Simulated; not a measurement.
# BiMo3: a trial structure relaxed

Where does BiMo3 go from the start given, TiAl3 (D0_22) type (I4/mmm, No. 139)?

Method: DFT PBE, scalar-relativistic, plane waves, PAW.

**1. The structure to begin with**

The structure is tetragonal, space group I4/mmm (No. 139). Conventional cell: a = 4.069 Å, b = 4.069 Å, c = 9.090 Å, α = 90.00°, β = 90.00°, γ = 90.00°. Bi (site symmetry 4/mmm) is surrounded by 12 Mo at 2.88 to 3.05 Å. Around Mo (site symmetry 4/mmm) lie 4 Bi at 2.88 Å and 8 Mo at 3.05 Å. Mo (site symmetry -4m2) is surrounded by 8 Mo at 2.88 to 3.05 Å and 4 Bi at 3.05 Å.

As a file:

```cif
data_structure
_symmetry_space_group_name_H-M 'I4/mmm'
_symmetry_Int_Tables_number 139
_cell_length_a 4.0693
_cell_length_b 4.0693
_cell_length_c 9.0898
_cell_angle_alpha 90.000
_cell_angle_beta 90.000
_cell_angle_gamma 90.000
_cell_volume 150.52
loop_
_atom_site_label
_atom_site_type_symbol
_atom_site_symmetry_multiplicity
_atom_site_Wyckoff_symbol
_atom_site_fract_x
_atom_site_fract_y
_atom_site_fract_z
_atom_site_occupancy
Bi1 Bi 2 a 0.00000 0.00000 0.00000 1
Mo1 Mo 2 b 0.50000 0.50000 0.00000 1
Mo2 Mo 4 d 0.50000 0.00000 0.25000 1
```

**2. A first look at the start**

Input file input.yaml:

```yaml
crystal:
  lattice:
    - [-2.0346450396, 2.0346450396, 4.5449213872]
    - [2.0346450396, -2.0346450396, 4.5449213872]
    - [2.0346450396, 2.0346450396, -4.5449213872]
  atoms:
    - { symbol: Bi, position: [0.0, 0.0, 0.0] }
    - { symbol: Mo, position: [0.5, 0.5, 0.0] }
    - { symbol: Mo, position: [0.25, 0.75, 0.5] }
    - { symbol: Mo, position: [0.75, 0.25, 0.5] }
basis:
  ecutwfc: 420
kpoints:
  mp_grid: { grid: [6, 6, 6] }
hamiltonian:
  xc: pbe
scf:
  occupations: { method: gaussian, width: 0.1 }
  lower_state_search: "off"
output:
  forces: true
  stress: true
  eigenvalues: true
```

Command:

```console
$ dft run input.yaml --threads 1 --pin off --max-ram 2560MiB --backend cpu --events-out ev --progress --plain --runs-dir out
```

The program printed, cut to the lines that bear on the results:

```text
Warning: RAYON_NUM_THREADS=1 ignored (pool sized by the plan → 1); use --threads N
[...]
Pseudopotentials: kind: paw
Pseudopotential: Bi, paw, valence charge 15, recommended cutoff 420 eV (normal), Bi.paw
Pseudopotential: Mo, paw, valence charge 14, recommended cutoff 420 eV (normal), Mo.paw
Functional definition: PBE
[...]
Crystal: 4 atoms, lattice volume = 75.260 Å³
Basis set: ecut = 420 eV, 1459 PW (Γ), exchange–correlation on 72×72×72 points (8 copies of the dense FFT grid, shifted against one another)
Bands: 35, of which v1, the nominal top of the filled ones, is band 29 counted from 1 (28 counted from 0)
Symmetry: 16 space group operations
Space group: I4/mmm (ITA 139), of the structure as read, at distance tolerance 4.2e-5 Å
[...]
SCF converged after 6 iterations
Free energy (F): -27261.920678 eV
[...]
E sigma→0 (E₀):  -27261.910121 eV
Entropy (-TS):   -0.021113 eV (-5.278 meV/atom)
Fermi energy:    18.205455 eV
[...]
--- Forces (eV/Å), atoms counted from 1 ---
  atom   1  Bi    -0.00000000     0.00000000     0.00000000
  atom   2  Mo     0.00000000     0.00000000    -0.00000000
  atom   3  Mo    -0.00000000     0.00000000     0.00000000
  atom   4  Mo     0.00000000     0.00000000     0.00000000
[...]
--- Stress (GPa, compression-positive) ---
      -11.329100       0.000000      -0.000000
        0.000000     -11.329100       0.000000
       -0.000000      -0.000000      -8.969122
  P = ⅓ Tr σ = -10.5424 GPa (-105.424 kbar)
--- Band table (eV; the first three rows and the last of 30) ---
[...]
```

Run time: 9.9 s. Hardware: 1 thread of Intel Xeon Platinum 8259CL at 2.50GHz (Skylake/Cascade Lake), shared host; peak memory 0.45 GiB.

Read-out: pressure -10.5 GPa, largest force 0.00 eV/Å, gap on this mesh none (metal). Stress or forces are large, so a loose relaxation on a coarse mesh comes first.

**3. Rough relaxation on the coarse mesh**

input.yaml: that of step 2 with these lines changed.

```diff
@@ -23 +23,6 @@
   eigenvalues: true
+relax:
+  adjacent_minimum: "off"
+  f_tol: 0.04
+  max_steps: 70
+  cell: { stress_tol: 0.4 }
```

Command:

```console
$ dft run input.yaml --threads 1 --pin off --max-ram 2560MiB --backend cpu --events-out ev --progress --plain --runs-dir out
```

The program printed:

```text
Warning: RAYON_NUM_THREADS=1 ignored (pool sized by the plan → 1); use --threads N
Engine: dft, x86_64-unknown-linux-gnu
[... 4 set-up lines as earlier in the session ...]
  parameter kappa = 0.804
  parameter beta = 0.06672455060314922
  exchange = pbe_x(kappa = kappa, mu = beta*pi^2/3)
  correlation = pbe_c(beta = beta)
Crystal: 4 atoms, lattice volume = 75.260 Å³
Basis set: ecut = 420 eV, 1459 PW (Γ), exchange–correlation on 72×72×72 points (8 copies of the dense FFT grid, shifted against one another)
Bands: 35, of which v1, the nominal top of the filled ones, is band 29 counted from 1 (28 counted from 0)
[... 2 set-up lines as earlier in the session ...]
k-points: 30 of 216
Non-local potential: Bi, projectors of the file, l = 0: 2, l = 1: 2, l = 2: 2, l = 3: 2
Non-local potential: Mo, projectors of the file, l = 0: 3, l = 1: 2, l = 2: 2, l = 3: 1
PAW form: soft (Blöchl's): semilocal exchange-correlation on the pseudo side does not see the compensation charge
PAW one-centre angular grid: Bi, 590 points (default); XC on 64 Gauss nodes
PAW one-centre angular grid: Mo, 590 points (default); XC on 64 Gauss nodes
Initial density: superposition of atomic densities (neutral atoms: chi_scale 0, normalization atom), corrected by the library's trained network
Initial wavefunctions: pseudopotential atomic-orbital guess
Functional: x = pbe(κ = 0.804, μ = 0.2195149727645171), c = pbe(β = 0.06672455060314922)
SCF iter   1: F=—  HF=-27261.919774 eV  |F-HF|=—  |Δ(HF+E_count)|=         —  Δρ=5.94e-3  dr2=2.01e-2  ethr=1.77e-3  ⟨swp⟩=5.5  Hψ=3738  notcnv=0
preconditioner: auto → Kerker (q_TF=auto, 2.605 Å⁻¹)  [metal: Δε(μ)=0.023 eV  Ē_g=10.645 eV  σ=0.100 eV  W_gap=0.13  n_scr=30 (ndim 8)  ℏωp=24.6 eV  f_vac=0.000  D(μ)=4.20/eV (n_scr^D=36)]
SCF iter   2: F=—  HF=-27261.920558 eV  |F-HF|=—  |Δ(HF+E_count)|=   7.84e-4  Δρ=3.24e-3  dr2=6.23e-3  ethr=3.53e-5  ⟨swp⟩=2.0  Hψ=1378  notcnv=0
SCF iter   3: F=—  HF=-27261.920647 eV  |F-HF|=—  |Δ(HF+E_count)|=   8.90e-5  Δρ=3.37e-4  dr2=4.86e-5  ethr=1.09e-5  ⟨swp⟩=1.9  Hψ=1089  notcnv=0
SCF iter   4: F=—  HF=-27261.920678 eV  |F-HF|=—  |Δ(HF+E_count)|=   3.06e-5  Δρ=7.59e-5  dr2=3.90e-6  ethr=8.53e-8  ⟨swp⟩=2.4  Hψ=1804  notcnv=0
SCF iter   5: F=—  HF=-27261.920678 eV  |F-HF|=—  |Δ(HF+E_count)|=   1.70e-7  Δρ=1.81e-5  dr2=2.30e-7  ethr=6.84e-9  ⟨swp⟩=2.4  Hψ=1523  notcnv=0
SCF iter   6: F=-27261.920678 eV  HF=-27261.920678 eV  |F-HF|=3.41e-9  |Δ(HF+E_count)|=   3.03e-8  Δρ=4.55e-6  dr2=1.44e-8  ethr=1.75e-10  ⟨swp⟩=7.3  Hψ=4263  notcnv=0
SCF 1 converged in 6 iterations: F = -27261.920678 eV  dr2 = 1.44e-8
relax step   1: F+E_penalty+E_count = -27261.92067797 eV  Δ(F+E_penalty+E_count) = +0.000e0 eV  max|allowed force component| = 9.107e-18 eV/Å  Δτ_max = 0.0000 Å  P = -10.542 GPa  Ω = 75.260 Å³  (6 SCF iters, dr2 threshold 1.00e-7 eV, accepted)
Crystal: 4 atoms, lattice volume = 65.300 Å³
Basis set: ecut = 420 eV, 1299 PW (Γ), exchange–correlation on 72×72×72 points (8 copies of the dense FFT grid, shifted against one another)
Initial density: handed on by an earlier stage of this run
Initial wavefunctions: those handed on with the density
iter 1 solved again at ethr=7.58e-5 eV; its pass at ethr=3.10e-3 eV (dr2=4.32e-2 eV) is discarded
SCF iter   1: F=—  HF=-27261.818504 eV  |F-HF|=—  |Δ(HF+E_count)|=         —  Δρ=7.63e-3  dr2=4.35e-2  ethr=7.58e-5  ⟨swp⟩=1.0  Hψ=5949  notcnv=0
preconditioner: auto → Kerker (q_TF=auto, 2.667 Å⁻¹)  [metal: Δε(μ)=0.031 eV  Ē_g=11.305 eV  σ=0.100 eV  W_gap=0.17  n_scr=14 (ndim 8)  ℏωp=26.4 eV  f_vac=0.000  D(μ)=3.50/eV (n_scr^D=32)]
SCF iter   2: F=—  HF=-27261.816480 eV  |F-HF|=—  |Δ(HF+E_count)|=   2.02e-3  Δρ=4.49e-3  dr2=1.41e-2  ethr=7.58e-5  ⟨swp⟩=1.0  Hψ=1050  notcnv=0
SCF iter   3: F=—  HF=-27261.814955 eV  |F-HF|=—  |Δ(HF+E_count)|=   1.53e-3  Δρ=6.09e-4  dr2=3.31e-4  ethr=2.47e-5  ⟨swp⟩=2.7  Hψ=1533  notcnv=0
SCF iter   4: F=—  HF=-27261.814874 eV  |F-HF|=—  |Δ(HF+E_count)|=   8.07e-5  Δρ=1.19e-4  dr2=1.20e-5  ethr=5.80e-7  ⟨swp⟩=2.0  Hψ=1518  notcnv=0
SCF iter   5: F=—  HF=-27261.814871 eV  |F-HF|=—  |Δ(HF+E_count)|=   2.87e-6  Δρ=2.56e-5  dr2=9.13e-7  ethr=2.10e-8  ⟨swp⟩=2.5  Hψ=1516  notcnv=0
SCF iter   6: F=-27261.814871 eV  HF=-27261.814871 eV  |F-HF|=2.14e-8  |Δ(HF+E_count)|=   1.90e-7  Δρ=6.06e-6  dr2=3.33e-8  ethr=7.02e-10  ⟨swp⟩=6.3  Hψ=4256  notcnv=0
SCF 2 converged in 6 iterations: F = -27261.814871 eV  dr2 = 3.33e-8
relax step   2: F+E_penalty+E_count = -27261.81487090 eV  Δ(F+E_penalty+E_count) = +1.058e-1 eV  max|allowed force component| = 7.806e-18 eV/Å  Δτ_max = 0.0000 Å  P = +17.923 GPa  Ω = 65.300 Å³  energy of the carried Pulay correction = +2.876e-3 eV  (6 SCF iters, dr2 threshold 4.00e-7 eV, rejected (line search))
Crystal: 4 atoms, lattice volume = 71.236 Å³
Basis set: ecut = 420 eV, 1371 PW (Γ), exchange–correlation on 72×72×72 points (8 copies of the dense FFT grid, shifted against one another)
iter 1 solved again at ethr=2.82e-5 eV; its pass at ethr=3.10e-3 eV (dr2=1.61e-2 eV) is discarded
SCF iter   1: F=—  HF=-27262.088242 eV  |F-HF|=—  |Δ(HF+E_count)|=         —  Δρ=4.64e-3  dr2=1.75e-2  ethr=2.82e-5  ⟨swp⟩=2.7  Hψ=6001  notcnv=0
preconditioner: auto → Kerker (q_TF=auto, 2.629 Å⁻¹)  [metal: Δε(μ)=0.039 eV  Ē_g=10.952 eV  σ=0.100 eV  W_gap=0.21  n_scr=22 (ndim 8)  ℏωp=25.3 eV  f_vac=0.000  D(μ)=3.97/eV (n_scr^D=36)]
SCF iter   2: F=—  HF=-27262.087583 eV  |F-HF|=—  |Δ(HF+E_count)|=   6.59e-4  Δρ=2.74e-3  dr2=5.63e-3  ethr=2.82e-5  ⟨swp⟩=1.0  Hψ=1050  notcnv=0
SCF iter   3: F=—  HF=-27262.086942 eV  |F-HF|=—  |Δ(HF+E_count)|=   6.41e-4  Δρ=4.19e-4  dr2=1.91e-4  ethr=9.88e-6  ⟨swp⟩=2.5  Hψ=1382  notcnv=0
SCF iter   4: F=—  HF=-27262.086875 eV  |F-HF|=—  |Δ(HF+E_count)|=   6.68e-5  Δρ=9.59e-5  dr2=7.64e-6  ethr=3.35e-7  ⟨swp⟩=2.0  Hψ=1403  notcnv=0
SCF iter   5: F=—  HF=-27262.086845 eV  |F-HF|=—  |Δ(HF+E_count)|=   2.98e-5  Δρ=2.04e-5  dr2=5.90e-7  ethr=1.34e-8  ⟨swp⟩=2.4  Hψ=1645  notcnv=0
SCF iter   6: F=—  HF=-27262.086839 eV  |F-HF|=—  |Δ(HF+E_count)|=   5.95e-6  Δρ=5.50e-6  dr2=3.59e-8  ethr=1.03e-9  ⟨swp⟩=2.0  Hψ=1382  notcnv=0
SCF iter   7: F=-27262.086839 eV  HF=-27262.086839 eV  |F-HF|=2.91e-10  |Δ(HF+E_count)|=   8.75e-9  Δρ=1.10e-6  dr2=9.52e-10  ethr=4.49e-12  ⟨swp⟩=3.9  Hψ=4269  notcnv=0
SCF 3 converged in 7 iterations: F = -27262.086839 eV  dr2 = 9.52e-10
relax step   3: F+E_penalty+E_count = -27262.08683926 eV  Δ(F+E_penalty+E_count) = -1.662e-1 eV  max|allowed force component| = 1.301e-17 eV/Å  Δτ_max = 0.0000 Å  P = -1.647 GPa  Ω = 71.236 Å³  energy of the carried Pulay correction = +1.112e-3 eV  (7 SCF iters, accepted)
Crystal: 4 atoms, lattice volume = 70.501 Å³
iter 1 solved again at ethr=3.72e-6 eV; its pass at ethr=3.10e-3 eV (dr2=2.12e-3 eV) is discarded
SCF iter   1: F=—  HF=-27262.092344 eV  |F-HF|=—  |Δ(HF+E_count)|=         —  Δρ=1.36e-3  dr2=2.16e-3  ethr=3.72e-6  ⟨swp⟩=1.8  Hψ=5192  notcnv=0
preconditioner: auto → Kerker (q_TF=auto, 2.633 Å⁻¹)  [metal: Δε(μ)=0.022 eV  Ē_g=10.967 eV  σ=0.100 eV  W_gap=0.12  n_scr=22 (ndim 8)  ℏωp=25.4 eV  f_vac=0.000  D(μ)=3.86/eV (n_scr^D=32)]
SCF iter   2: F=—  HF=-27262.092220 eV  |F-HF|=—  |Δ(HF+E_count)|=   1.24e-4  Δρ=7.21e-4  dr2=5.65e-4  ethr=3.72e-6  ⟨swp⟩=1.0  Hψ=1050  notcnv=0
SCF iter   3: F=—  HF=-27262.092175 eV  |F-HF|=—  |Δ(HF+E_count)|=   4.55e-5  Δρ=9.08e-5  dr2=5.54e-6  ethr=9.92e-7  ⟨swp⟩=1.4  Hψ=1072  notcnv=0
SCF iter   4: F=—  HF=-27262.092158 eV  |F-HF|=—  |Δ(HF+E_count)|=   1.67e-5  Δρ=1.67e-5  dr2=2.31e-7  ethr=9.73e-9  ⟨swp⟩=2.4  Hψ=1474  notcnv=0
iter 5 did not close the SCF: its close was put off for the readings that it lacked (scf_convergence_deferred on its scf_iter line)
SCF iter   5: F=-27262.092158 eV  HF=-27262.092158 eV  |F-HF|=2.81e-8  |Δ(HF+E_count)|=   5.36e-8  Δρ=4.59e-6  dr2=3.36e-8  ethr=4.05e-10  ⟨swp⟩=2.0  Hψ=1490  notcnv=0
SCF iter   6: F=-27262.092158 eV  HF=-27262.092158 eV  |F-HF|=1.50e-9  |Δ(HF+E_count)|=   7.96e-9  Δρ=1.38e-6  dr2=2.32e-9  ethr=5.89e-11  ⟨swp⟩=2.1  Hψ=3338  notcnv=0
SCF 4 converged in 6 iterations: F = -27262.092158 eV  dr2 = 2.32e-9
relax step   4: F+E_penalty+E_count = -27262.09215782 eV  Δ(F+E_penalty+E_count) = -5.319e-3 eV  max|allowed force component| = 3.036e-18 eV/Å  Δτ_max = 0.0000 Å  P = +0.363 GPa  Ω = 70.501 Å³  energy of the carried Pulay correction = +1.320e-3 eV  (6 SCF iters, dr2 threshold 4.00e-7 eV, accepted)
Crystal: 4 atoms, lattice volume = 70.636 Å³
Basis set: ecut = 420 eV, 1379 PW (Γ), exchange–correlation on 72×72×72 points (8 copies of the dense FFT grid, shifted against one another)
iter 1 solved again at ethr=1.31e-6 eV; its pass at ethr=3.10e-3 eV (dr2=7.47e-4 eV) is discarded
SCF iter   1: F=—  HF=-27262.092967 eV  |F-HF|=—  |Δ(HF+E_count)|=         —  Δρ=9.05e-4  dr2=6.94e-4  ethr=1.31e-6  ⟨swp⟩=2.8  Hψ=5060  notcnv=0
preconditioner: auto → Kerker (q_TF=auto, 2.632 Å⁻¹)  [metal: Δε(μ)=0.033 eV  Ē_g=10.964 eV  σ=0.100 eV  W_gap=0.18  n_scr=22 (ndim 8)  ℏωp=25.4 eV  f_vac=0.000  D(μ)=3.89/eV (n_scr^D=32)]
SCF iter   2: F=—  HF=-27262.092925 eV  |F-HF|=—  |Δ(HF+E_count)|=   4.22e-5  Δρ=4.95e-4  dr2=1.86e-4  ethr=1.22e-6  ⟨swp⟩=1.0  Hψ=1050  notcnv=0
SCF iter   3: F=—  HF=-27262.092900 eV  |F-HF|=—  |Δ(HF+E_count)|=   2.55e-5  Δρ=6.98e-5  dr2=3.47e-6  ethr=3.26e-7  ⟨swp⟩=1.2  Hψ=1056  notcnv=0
iter 4 did not close the SCF: its close was put off for the readings that it lacked (scf_convergence_deferred on its scf_iter line)
SCF iter   4: F=-27262.092899 eV  HF=-27262.092899 eV  |F-HF|=6.68e-8  |Δ(HF+E_count)|=   7.56e-7  Δρ=1.56e-5  dr2=1.55e-7  ethr=6.08e-9  ⟨swp⟩=2.1  Hψ=1466  notcnv=0
iter 5 did not close the SCF: its close was put off for the readings that it lacked (scf_convergence_deferred on its scf_iter line)
SCF iter   5: F=-27262.092899 eV  HF=-27262.092899 eV  |F-HF|=2.06e-8  |Δ(HF+E_count)|=   4.04e-8  Δρ=4.92e-6  dr2=2.90e-8  ethr=2.72e-10  ⟨swp⟩=2.1  Hψ=1476  notcnv=0
SCF iter   6: F=-27262.092899 eV  HF=-27262.092899 eV  |F-HF|=5.02e-10  |Δ(HF+E_count)|=   2.98e-9  Δρ=1.00e-6  dr2=9.31e-10  ethr=5.08e-11  ⟨swp⟩=2.0  Hψ=2940  notcnv=0
SCF 5 converged in 6 iterations: F = -27262.092899 eV  dr2 = 9.31e-10
relax step   5: F+E_penalty+E_count = -27262.09289893 eV  Δ(F+E_penalty+E_count) = -7.411e-4 eV  max|allowed force component| = 2.342e-17 eV/Å  Δτ_max = 0.0000 Å  P = +0.056 GPa  Ω = 70.636 Å³  energy of the carried Pulay correction = +1.279e-3 eV  (6 SCF iters, dr2 threshold 4.00e-7 eV, accepted)
Initial wavefunctions: pseudopotential atomic-orbital guess (no wavefunctions were taken with the density)
iter 1 solved again at ethr=3.67e-8 eV; its pass at ethr=3.10e-3 eV (dr2=2.09e-5 eV) is discarded
SCF iter   1: F=—  HF=-27262.091573 eV  |F-HF|=—  |Δ(HF+E_count)|=         —  Δρ=1.24e-4  dr2=1.65e-6  ethr=3.67e-8  ⟨swp⟩=4.0  Hψ=7044  notcnv=0
preconditioner: auto → Kerker (q_TF=auto, 2.632 Å⁻¹)  [metal: Δε(μ)=0.031 eV  Ē_g=10.961 eV  σ=0.100 eV  W_gap=0.17  n_scr=22 (ndim 8)  ℏωp=25.4 eV  f_vac=0.000  D(μ)=3.89/eV (n_scr^D=32)]
SCF iter   2: F=—  HF=-27262.091567 eV  |F-HF|=—  |Δ(HF+E_count)|=   5.46e-6  Δρ=6.53e-5  dr2=4.35e-7  ethr=2.89e-9  ⟨swp⟩=2.0  Hψ=1854  notcnv=0
SCF iter   3: F=—  HF=-27262.091568 eV  |F-HF|=—  |Δ(HF+E_count)|=   3.12e-7  Δρ=4.10e-6  dr2=2.76e-9  ethr=7.63e-10  ⟨swp⟩=2.0  Hψ=1687  notcnv=0
iter 4 did not close the SCF: its close was put off for the readings that it lacked (scf_convergence_deferred on its scf_iter line)
SCF iter   4: F=-27262.091568 eV  HF=-27262.091568 eV  |F-HF|=4.00e-11  |Δ(HF+E_count)|=   2.94e-9  Δρ=6.43e-7  dr2=1.74e-10  ethr=4.85e-12  ⟨swp⟩=2.0  Hψ=1399  notcnv=0
iter 5 did not close the SCF: its close was put off for the readings that it lacked (scf_convergence_deferred on its scf_iter line)
SCF iter   5: F=-27262.091568 eV  HF=-27262.091568 eV  |F-HF|=0.00e0  |Δ(HF+E_count)|=    0.00e0  Δρ=1.48e-7  dr2=1.12e-11  ethr=1.00e-12  ⟨swp⟩=1.0  Hψ=1050  notcnv=0
SCF iter   6: F=-27262.091568 eV  HF=-27262.091568 eV  |F-HF|=7.28e-12  |Δ(HF+E_count)|=  3.64e-12  Δρ=2.53e-8  dr2=6.07e-13  ethr=1.00e-12  ⟨swp⟩=2.0  Hψ=2557  notcnv=0
SCF 6 converged in 6 iterations: F = -27262.091568 eV  dr2 = 6.07e-13
relax step   6: F+E_penalty+E_count = -27262.09156775 eV  Δ(F+E_penalty+E_count) = +1.331e-3 eV  max|allowed force component| = 2.082e-17 eV/Å  Δτ_max = 0.0000 Å  P = +0.061 GPa  Ω = 70.636 Å³  stress off target by 1.18e-1 GPa  SCF on the basis re-selected at this cell (its energy is not comparable with the rows above)  (6 SCF iters)
basis re-selected at this cell: Δ(F+E_penalty+E_count) = +1.331e-3 eV, ΔP = +0.005 GPa vs the last step (what re-selecting the basis moved, of the pressure what is left beyond the Pulay correction that the steps carried, after the strain that the cell walked since its last selection, with what the two solves' SCF thresholds leave and, on support functions, any second-order correction that the steps lacked; it is no measure of the basis error at this ecutwfc). This SCF's stress stands 1.18e-1 GPa from its target on what of the cell is left free (relax.cell.stress_tol is 4.00e-1 GPa) and its largest allowed force component is 2.08e-17 eV/Å (relax.f_tol is 4.00e-2 eV/Å): within both
SCF converged after 6 iterations
Free energy (F): -27262.091568 eV
Harris-Foulkes:  -27262.091568 eV  (|F-HF|=7.28e-12)
Internal energy: -27262.072133 eV  (E = F + TS)
E sigma→0 (E₀):  -27262.081851 eV
Entropy (-TS):   -0.019434 eV (-4.859 meV/atom)
Fermi energy:    19.584720 eV
--- Per-component energies (eV) ---
  E_band       = -191.019820
  E_kinetic    = 1630.053834
  E_local      = -3594.937409  (includes V_loc(G=0)·N_el)
  E_nonlocal   = 993.450365
  E_hartree    = 1166.590795
  E_xc         = -700.095272
  E_vxc        = -829.711849  (∫ρ·V_xc dr)
  E_paw        = -20271.393008  (= ΣΔE_a)
  E_vpaw       = -723.056022  (= ΣTr[D̂ρ^β])
  E_aug_tail   = -0.000312  (compensation charges beyond the density's cutoff)
  E_ewald      = -6485.741126
  E_smearing   = -0.019434  (= −TS)
  E_closure    = -0.000000  (closes the sum)
  Σ components = -27262.091568   (vs F -27262.091568, Δ=0.00e0)
--- Forces (eV/Å), atoms counted from 1 ---
  atom   1  Bi    -0.00000000     0.00000000     0.00000000
  atom   2  Mo     0.00000000    -0.00000000     0.00000000
  atom   3  Mo    -0.00000000     0.00000000     0.00000000
  atom   4  Mo     0.00000000     0.00000000    -0.00000000
  max |Σ_I F_I| component: 1.73e-18 eV/Å
--- Stress (GPa, compression-positive) ---
        0.032171       0.000000      -0.000000
        0.000000       0.032171      -0.000000
        0.000000      -0.000000       0.117960
  P = ⅓ Tr σ = 0.0608 GPa (0.608 kbar)
--- Band table (eV; the first three rows and the last of 30) ---
  k-point 0: bands = ["-41.4217", "-41.2388", "-41.1857", "-15.7448", "-15.7434", "-15.7434", "-15.3834", "-15.3695", "-15.3695", "-15.0952", "-15.0490", "-15.0490", "-3.6493", "-3.6084", "-3.6008", "-3.5701", "-3.5701", "6.4910", "14.6430", "14.9275", "15.9888", "15.9888", "16.2152", "17.3994", "17.9668", "18.3736", "18.3736", "19.1279", "19.5483", "19.8194", "21.1823", "21.1823", "21.9440", "22.3379", "22.5837"]
  k-point 1: bands = ["-41.3982", "-41.2600", "-41.1872", "-15.8082", "-15.6681", "-15.5631", "-15.5010", "-15.3972", "-15.2746", "-15.2378", "-15.1111", "-15.0354", "-3.6324", "-3.5885", "-3.5789", "-3.5762", "-3.5692", "6.9218", "14.4543", "14.9792", "15.5689", "15.9025", "16.7707", "17.4053", "17.7180", "17.7925", "18.2455", "19.1798", "19.7457", "19.9980", "20.8316", "20.9078", "21.4995", "22.3786", "22.6848"]
  k-point 2: bands = ["-41.3493", "-41.3020", "-41.1921", "-15.8817", "-15.6645", "-15.6082", "-15.5489", "-15.3724", "-15.2097", "-15.1907", "-15.1634", "-15.0104", "-3.6337", "-3.5889", "-3.5753", "-3.5713", "-3.5391", "7.5854", "13.6258", "15.2364", "15.8395", "16.4881", "16.5844", "17.0327", "17.7349", "17.9781", "18.5105", "18.8250", "19.6669", "20.3462", "20.4187", "20.8659", "21.2882", "22.0616", "22.1150"]
  k-point 29: bands = ["-41.4095", "-41.2389", "-41.1982", "-15.7836", "-15.7836", "-15.5691", "-15.3770", "-15.3062", "-15.3062", "-15.2889", "-15.0688", "-15.0688", "-3.6485", "-3.6142", "-3.6079", "-3.5806", "-3.5806", "7.0119", "13.1422", "15.1475", "16.1763", "16.3383", "16.3383", "16.3852", "17.3802", "18.3557", "18.3557", "19.1171", "19.9825", "20.8445", "20.8445", "21.7227", "21.7227", "22.2798", "22.3215"]
--- Relaxed structure (5 steps of the walk, 4 accepted, 1 SCFs on fresh bases) ---
  F+E_penalty+E_count = -27262.09156775 eV   max|allowed force component| = 2.082e-17 eV/Å   (the final SCF, on the basis selected at the relaxed cell)
  cell:  # Å, volume = 70.6362 Å³
    - [-1.9768625590189244, 1.9768625590189244, 4.518710347851288]
    - [1.9768625590189244, -1.9768625590189244, 4.518710347851288]
    - [1.9768625590189244, 1.9768625590189244, -4.518710347851288]
  atoms:
    - { symbol: Bi, position: [3.2285683003266334e-35, -3.524048350247435e-35, -6.817323449415983e-35] }
    - { symbol: Mo, position: [0.5, 0.5, 5.601336357370208e-35] }
    - { symbol: Mo, position: [0.25, 0.75, 0.49999999999999994] }
    - { symbol: Mo, position: [0.75, 0.25, 0.49999999999999994] }
```

Run time: 37 s. Hardware: 1 thread of Intel Xeon Platinum 8259CL at 2.50GHz (Skylake/Cascade Lake), shared host; peak memory 0.47 GiB.

Step by step:

```csv
step,E - E(step 1) (eV/cell),largest force component (eV/Å),pressure (GPa),volume (Å³)
1,0.0000,0.0000,-10.54,75.26
2,0.1058,0.0000,17.92,65.30
3,-0.1662,0.0000,-1.65,71.24
4,-0.1715,0.0000,0.36,70.50
5,-0.1722,0.0000,0.06,70.64
6,-0.1709,0.0000,0.06,70.64
```

Step 1 is the start. Step 6 repeats the geometry before it on a plane-wave basis chosen anew for that cell, so its energy need not be comparable with the rows above. Step 2 was tried and not accepted.

Lengths and angles in the start's conventional setting:

|  | before | after | change |
| --- | --- | --- | --- |
| a (Å) | 4.069 | 3.954 | -2.8 % |
| b (Å) | 4.069 | 3.954 | -2.8 % |
| c (Å) | 9.090 | 9.037 | -0.6 % |
| volume (Å³/atom) | 18.81 | 17.66 | -6.1 % |
| shortest distance (Å) | 2.877 | 2.796 | -2.8 % |
| space group (0.01 Å) | I4/mmm | I4/mmm | same |

The run keeps the 16 symmetry operations of the start, so it could not have lowered the symmetry.

[end of part 1 of 2]
